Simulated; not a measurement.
**Hg2PdF6 (element-swapped structure): how the settings move a single-point run**

How sensitive is a single-point run of Hg2PdF6 (element-swapped structure) to its settings? A reference run comes first, then three runs with altered input.

Computed with an electronic-structure code (reference: DFT PBE, plane waves, PAW, scalar-relativistic, no spin polarisation, unless a step's input says otherwise).

1 further run of the same task is left out (set aside as unsound or not needed).

## Step 1: The starting structure

The structure is cubic, space group Fm-3m (No. 225). Conventional cell: a = 8.255 Å, b = 8.255 Å, c = 8.255 Å, α = 90.00°, β = 90.00°, γ = 90.00°. F (site symmetry 4mm) is surrounded by 1 Pd at 1.73 Å. Pd (site symmetry m-3m) has 6 F at 1.73 Å as nearest neighbours. Hg (site symmetry -43m) is surrounded by 12 F at 2.94 Å.

Structure file:

```xyz
9
Lattice="0.0000 4.1275 4.1275 4.1275 0.0000 4.1275 4.1275 4.1275 0.0000" Properties=species:S:1:pos:R:3 pbc="T T T"
F     1.7335    4.1275    4.1275
F     4.1275    1.7335    4.1275
F     6.5214    4.1275    4.1275
F     4.1275    6.5214    4.1275
F     4.1275    4.1275    1.7335
F     4.1275    4.1275    6.5214
Pd    0.0000    0.0000    0.0000
Hg    2.0637    2.0637    2.0637
Hg    6.1912    6.1912    6.1912
```

## Step 2: The reference run

input.yaml

```yaml
crystal:
  lattice:
    - [0.0, 4.127494, 4.127494]
    - [4.127494, 0.0, 4.127494]
    - [4.127494, 4.127494, 0.0]
  atoms:
    - { symbol: F, position: [0.79, 0.21, 0.21] }
    - { symbol: F, position: [0.21, 0.79, 0.21] }
    - { symbol: F, position: [0.21, 0.79, 0.79] }
    - { symbol: F, position: [0.79, 0.21, 0.79] }
    - { symbol: F, position: [0.21, 0.21, 0.79] }
    - { symbol: F, position: [0.79, 0.79, 0.21] }
    - { symbol: Pd, position: [0.0, 0.0, 0.0] }
    - { symbol: Hg, position: [0.25, 0.25, 0.25] }
    - { symbol: Hg, position: [0.75, 0.75, 0.75] }
  symmetry: { tolerance: 0.0003 }
kpoints:
  mp_grid: { grid: [4, 4, 4], shift: [0, 0, 0] }
magnetization:
  spin_polarized: false
scf:
  occupations: { method: fermi_dirac, width: 0.044 }
hamiltonian:
  pseudopotentials: { kind: paw }
  xc: pbe
basis:
  ecutwfc: 420
output:
  forces: true
  stress: true
  eigenvalues: true
  write_density: true
  write_potential: true
  elf: true
  volumetric_format: npy
```

Command:

```sh
$ dft run input.yaml --threads 1 --pin off --max-ram 2560MiB --backend cpu --events-out ev --progress --plain --runs-dir out
```

Log, shortened:

```text
Warning: RAYON_NUM_THREADS=1 ignored (pool sized by the plan → 1); use --threads N
[...]
Pseudopotentials: kind: paw
Pseudopotential: F, paw, valence charge 7, recommended cutoff 420 eV (normal), F.paw
Pseudopotential: Pd, paw, valence charge 18, recommended cutoff 420 eV (normal), Pd.paw
Pseudopotential: Hg, paw, valence charge 20, recommended cutoff 420 eV (normal), Hg.paw
Functional definition: PBE
[...]
Crystal: 9 atoms, lattice volume = 140.634 Å³
Basis set: ecut = 420 eV, 2733 PW (Γ), exchange–correlation on 80×80×80 points (8 copies of the dense FFT grid, shifted against one another)
Bands: 60, of which v1, the nominal top of the filled ones, is band 50 counted from 1 (49 counted from 0)
Symmetry: 48 space group operations
Space group: Fm-3m (ITA 225), of the structure as read, at distance tolerance 1.6e-3 Å
k-points: 8 of 64
[...]
SCF iter   1: F=—  HF=-39439.851976 eV  |F-HF|=—  |Δ(HF+E_count)|=         —  Δρ=4.60e-3  dr2=4.57e-2  ethr=1.77e-3  ⟨swp⟩=5.6  Hψ=1842  notcnv=0  defer=8
[...]
SCF iter   7: F=-39439.846361 eV  HF=-39439.846361 eV  |F-HF|=2.44e-9  |Δ(HF+E_count)|=   4.54e-8  Δρ=3.68e-6  dr2=9.52e-9  ethr=1.00e-10  ⟨swp⟩=13.6  Hψ=3217  notcnv=0
[...]
SCF converged after 7 iterations
Free energy (F): -39439.846361 eV
[...]
E sigma→0 (E₀):  -39439.836605 eV
Entropy (-TS):   -0.019512 eV (-2.168 meV/atom)
Fermi energy:    6.968155 eV
[...]
--- Forces (eV/Å), atoms counted from 1 ---
  atom   1  F      6.44041851     0.00000000     0.00000000
  atom   2  F     -0.00000000     6.44041851    -0.00000000
  atom   3  F     -6.44041851    -0.00000000     0.00000000
  atom   4  F     -0.00000000    -6.44041851     0.00000000
  atom   5  F      0.00000000    -0.00000000     6.44041851
  atom   6  F     -0.00000000     0.00000000    -6.44041851
  atom   7  Pd     0.00000000    -0.00000000     0.00000000
  atom   8  Hg     0.00000000    -0.00000000     0.00000000
[...]
--- Stress (GPa, compression-positive) ---
       27.419314      -0.000000       0.000000
        0.000000      27.419314      -0.000000
        0.000000       0.000000      27.419314
  P = ⅓ Tr σ = 27.4193 GPa (274.193 kbar)
--- Band table (eV; the first three rows and the last of 8) ---
[...]
```

Wall time 6.1 s (1 thread of Arm Neoverse V1, shared host); peak memory 0.4 GiB.

## Step 3: Changed: eigensolver.kind davidson, basis.precision f64, accuracy high

input.yaml, as its differences from that of step 2:

```diff
@@ -22,2 +22,3 @@
   occupations: { method: fermi_dirac, width: 0.044 }
+  eigensolver: { kind: davidson }
 hamiltonian:
@@ -27,2 +28,3 @@
   ecutwfc: 420
+  precision: f64
 output:
@@ -35 +37,2 @@
   volumetric_format: npy
+accuracy: high
```

Command:

```sh
$ dft run input.yaml --threads 1 --pin off --max-ram 2560MiB --backend cpu --events-out ev --progress --plain --runs-dir out
```

Log, shortened:

```text
Warning: RAYON_NUM_THREADS=1 ignored (pool sized by the plan → 1); use --threads N
[...]
[... 5 set-up lines as earlier in the session ...]
[...]
Crystal: 9 atoms, lattice volume = 140.634 Å³
Basis set: ecut = 420 eV, 2733 PW (Γ), exchange–correlation on 90×90×90 points (8 copies of the dense FFT grid, shifted against one another)
Bands: 60, of which v1, the nominal top of the filled ones, is band 50 counted from 1 (49 counted from 0)
[... 2 set-up lines as earlier in the session ...]
k-points: 8 of 64
[...]
SCF converged after 9 iterations
Free energy (F): -39439.846361 eV
[...]
E sigma→0 (E₀):  -39439.836605 eV
Entropy (-TS):   -0.019512 eV (-2.168 meV/atom)
Fermi energy:    6.968173 eV
[...]
--- Forces (eV/Å), atoms counted from 1 ---
  atom   1  F      6.44039371    -0.00000000     0.00000000
  atom   2  F     -0.00000000     6.44039371     0.00000000
  atom   3  F     -6.44039371    -0.00000000    -0.00000000
  atom   4  F     -0.00000000    -6.44039371     0.00000000
  atom   5  F      0.00000000    -0.00000000     6.44039371
  atom   6  F     -0.00000000    -0.00000000    -6.44039371
  atom   7  Pd     0.00000000     0.00000000     0.00000000
  atom   8  Hg     0.00000000     0.00000000     0.00000000
[...]
--- Stress (GPa, compression-positive) ---
       27.419076      -0.000000       0.000000
        0.000000      27.419076      -0.000000
        0.000000      -0.000000      27.419076
  P = ⅓ Tr σ = 27.4191 GPa (274.191 kbar)
--- Band table (eV; the first three rows and the last of 8) ---
[...]
```

Run time: 8 s. Hardware: 1 thread of Arm Neoverse V1, shared host; peak memory 0.42 GiB.

The changed input (solver, arithmetic precision and accuracy level) leaves the energy the same to the digits printed.

## Step 4: Changing settings: mixing.algorithm broyden, mixing.beta 0.05, mixing.ndim 16, ecutwfc 14.7 Ry

input.yaml, as its differences from that of step 2:

```diff
@@ -22,2 +22,3 @@
   occupations: { method: fermi_dirac, width: 0.044 }
+  mixing: { algorithm: broyden, beta: 0.05, ndim: 16 }
 hamiltonian:
@@ -26,3 +27,3 @@
 basis:
-  ecutwfc: 420
+  ecutwfc: "14.7 Ry"
 output:
```

Command:

```sh
$ dft run input.yaml --threads 1 --pin off --max-ram 2560MiB --backend cpu --events-out ev --progress --plain --runs-dir out
```

Log, shortened:

```text
Warning: basis.ecutwfc = 200.00368890801178 eV is below the records' recommended 420 eV, and the density's cutoff is lower with it unless basis.ecutrho_ratio is high enough to keep the records' density cutoff: compare with a run at a higher cutoff
Warning: RAYON_NUM_THREADS=1 ignored (pool sized by the plan → 1); use --threads N
[...]
[... 5 set-up lines as earlier in the session ...]
[...]
Crystal: 9 atoms, lattice volume = 140.634 Å³
Basis set: ecut = 200.00368890801178 eV, 893 PW (Γ), exchange–correlation on 54×54×54 points (8 copies of the dense FFT grid, shifted against one another)
Bands: 60, of which v1, the nominal top of the filled ones, is band 50 counted from 1 (49 counted from 0)
[... 1 set-up line as earlier in the session ...]
[...]
SCF converged after 15 iterations
Stability not checked: this state was not tested for a lower state beside it, because the mixer in use, unlike msr1, does not test its closes by its own steps (another_mixer; see scf.mixing.algorithm and scf.lower_state_search)
Free energy (F): -39339.239448 eV
[...]
E sigma→0 (E₀):  -39339.226255 eV
Entropy (-TS):   -0.026385 eV (-2.932 meV/atom)
Fermi energy:    6.945773 eV
[...]
--- Forces (eV/Å), atoms counted from 1 ---
  atom   1  F      9.43981257    -0.00000000    -0.00000000
  atom   2  F      0.00000000     9.43981257     0.00000000
  atom   3  F     -9.43981257     0.00000000    -0.00000000
  atom   4  F     -0.00000000    -9.43981257     0.00000000
  atom   5  F     -0.00000000    -0.00000000     9.43981257
  atom   6  F     -0.00000000     0.00000000    -9.43981257
  atom   7  Pd     0.00000000     0.00000000     0.00000000
  atom   8  Hg    -0.00000000    -0.00000000     0.00000000
[...]
--- Stress (GPa, compression-positive) ---
       43.807185       0.000000      -0.000000
        0.000000      43.807185      -0.000000
       -0.000000      -0.000000      43.807185
  P = ⅓ Tr σ = 43.8072 GPa (438.072 kbar)
--- Band table (eV; the first three rows and the last of 8) ---
[...]
```

Run time: 3.7 s. Hardware: 1 thread of Arm Neoverse V1, shared host; peak memory 0.31 GiB.

Changing the mixing and cutoff moves the energy by +11.18 eV/atom, and the pressure goes from 27.4 to 43.8 GPa and the largest force goes from 6.44 to 9.44 eV/Å. The lower cutoff gives the higher energy: the smaller basis describes the state less well. The log warns that the cutoff is under what these potentials recommend, so the shift is basis error. Cost: 15 SCF cycles against 7, 3.7 s against 6.1 s. These settings are too coarse to quote as the system's properties.

## Step 5: Variant: pseudopotentials.kind nc, xc_grid 3

input.yaml, as its differences from that of step 2:

```diff
@@ -23,3 +23,3 @@
 hamiltonian:
-  pseudopotentials: { kind: paw }
+  pseudopotentials: { kind: nc }
   xc: pbe
@@ -27,2 +27,3 @@
   ecutwfc: 420
+  xc_grid: 3
 output:
```

Command:

```sh
$ dft run input.yaml --threads 1 --pin off --max-ram 2560MiB --backend cpu --events-out ev --progress --plain --runs-dir out
```

Log, shortened:

```text
Warning: basis.ecutwfc = 420 eV is below the records' recommended 1320 eV, and the density's cutoff is lower with it unless basis.ecutrho_ratio is high enough to keep the records' density cutoff: compare with a run at a higher cutoff
Warning: RAYON_NUM_THREADS=1 ignored (pool sized by the plan → 1); use --threads N
[...]
Pseudopotentials: kind: nc
Pseudopotential: F, nc, valence charge 7, recommended cutoff 1320 eV (normal), F.nc.paw
Pseudopotential: Pd, nc, valence charge 18, recommended cutoff 1115.666836 eV (normal), Pd.nc.paw
Pseudopotential: Hg, nc, valence charge 20, recommended cutoff 897.975746 eV (normal), Hg.nc.paw
[... 1 set-up line as earlier in the session ...]
[...]
Crystal: 9 atoms, lattice volume = 140.634 Å³
Basis set: ecut = 420 eV, 2733 PW (Γ), exchange–correlation on 120×120×120 points (27 copies of the dense FFT grid, shifted against one another)
Bands: 60, of which v1, the nominal top of the filled ones, is band 50 counted from 1 (49 counted from 0)
[... 1 set-up line as earlier in the session ...]
[...]
SCF iter  11: F=-16632.381306 eV  HF=-16632.381306 eV  |F-HF|=1.83e-8  |Δ(HF+E_count)|=   6.22e-9  Δρ=5.05e-6  dr2=3.78e-8  ethr=1.00e-10  ⟨swp⟩=18.4  Hψ=4099  notcnv=0
[...]
SCF converged after 11 iterations
Free energy (F): -16632.381306 eV
[...]
E sigma→0 (E₀):  -16632.367295 eV
Entropy (-TS):   -0.028021 eV (-3.113 meV/atom)
Fermi energy:    7.914542 eV
[...]
--- Forces (eV/Å), atoms counted from 1 ---
  atom   1  F      9.45362177     0.00000000    -0.00000000
  atom   2  F     -0.00000000     9.45362177     0.00000000
  atom   3  F     -9.45362177    -0.00000000     0.00000000
  atom   4  F      0.00000000    -9.45362177    -0.00000000
  atom   5  F     -0.00000000    -0.00000000     9.45362177
  atom   6  F      0.00000000     0.00000000    -9.45362177
  atom   7  Pd     0.00000000    -0.00000000    -0.00000000
  atom   8  Hg    -0.00000000     0.00000000    -0.00000000
[...]
--- Stress (GPa, compression-positive) ---
       36.282625       0.000000      -0.000000
        0.000000      36.282625       0.000000
        0.000000      -0.000000      36.282625
  P = ⅓ Tr σ = 36.2826 GPa (362.826 kbar)
--- Band table (eV; the first three rows and the last of 8) ---
[...]
```

Wall time 6.9 s (1 thread of Arm Neoverse V1, shared host); peak memory 0.37 GiB.

Total energies don't compare across a change of potentials; the pressure goes from 27.4 to 36.3 GPa and the largest force goes from 6.44 to 9.45 eV/Å. The numerical grids changed too. The cutoff is far under what these potentials recommend, so these values carry a basis error that can be large.

## Step 6: All runs together

```csv
run,ending,energy change,pressure (GPa),gap (eV),force (eV/Å),cycles,time
reference,converged,0,27.4,0.00,6.44,7,6.1 s
"1: eigensolver.kind davidson, basis.precision f64, accuracy high",converged,0.0 meV/atom,27.4,0.00,6.44,9,8 s
"2: mixing.algorithm broyden, mixing.beta 0.05, mixing.ndim 16, ecutwfc 14.7 Ry",converged,+11.18 eV/atom,43.8,0.00,9.44,15,3.7 s
"3: pseudopotentials.kind nc, xc_grid 3",converged,not comparable,36.3,0.00,9.45,11,6.9 s
```

Residual by cycle in the longest SCF loop of each run; runs are numbered as in the table. The quantity is the density residual dr2, in eV.

```csv
cycle,reference,run 1,run 2,run 3
1,0.0457,0.0438,27.3,301
2,0.00467,0.00308,23.5,18.7
4,2.1e-4,2.0e-4,0.748,0.406
5,1.9e-5,1.6e-5,0.0937,0.0114
6,3.2e-7,3.0e-7,0.0606,2.3e-4
7,9.5e-9,1.2e-8,0.014,4.5e-6
9,-,3.2e-11,4.2e-4,4.5e-5
10,-,-,4.3e-4,1.6e-7
11,-,-,4.4e-5,3.8e-8
12,-,-,2.6e-5,-
14,-,-,7.3e-7,-
15,-,-,5.4e-8,-
```

What this shows: Of the converged runs whose energies compare with the reference's, «mixing.algorithm broyden, mixing.beta 0.05, mixing.ndim 16, ecutwfc 14.7 Ry» moves the energy most (+11.18 eV/atom) and «eigensolver.kind davidson, basis.precision f64, accuracy high» least (0.0 meV/atom). Runs 2 and 3 ran under the cutoff that the potentials recommend, as the log warns, so basis error is mixed into their values, and swamps them where the cutoff is far short. Of the variants the dearest is «eigensolver.kind davidson, basis.precision f64, accuracy high» (8 s), the cheapest «mixing.algorithm broyden, mixing.beta 0.05, mixing.ndim 16, ecutwfc 14.7 Ry» (3.7 s), on a shared host. The structure is not at rest: the sound run finds 27 GPa, so these are no properties of the relaxed crystal. 

Caveats on the reference run: its mesh is coarse for a cell with so small a gap or none; the structure is made up and not relaxed.
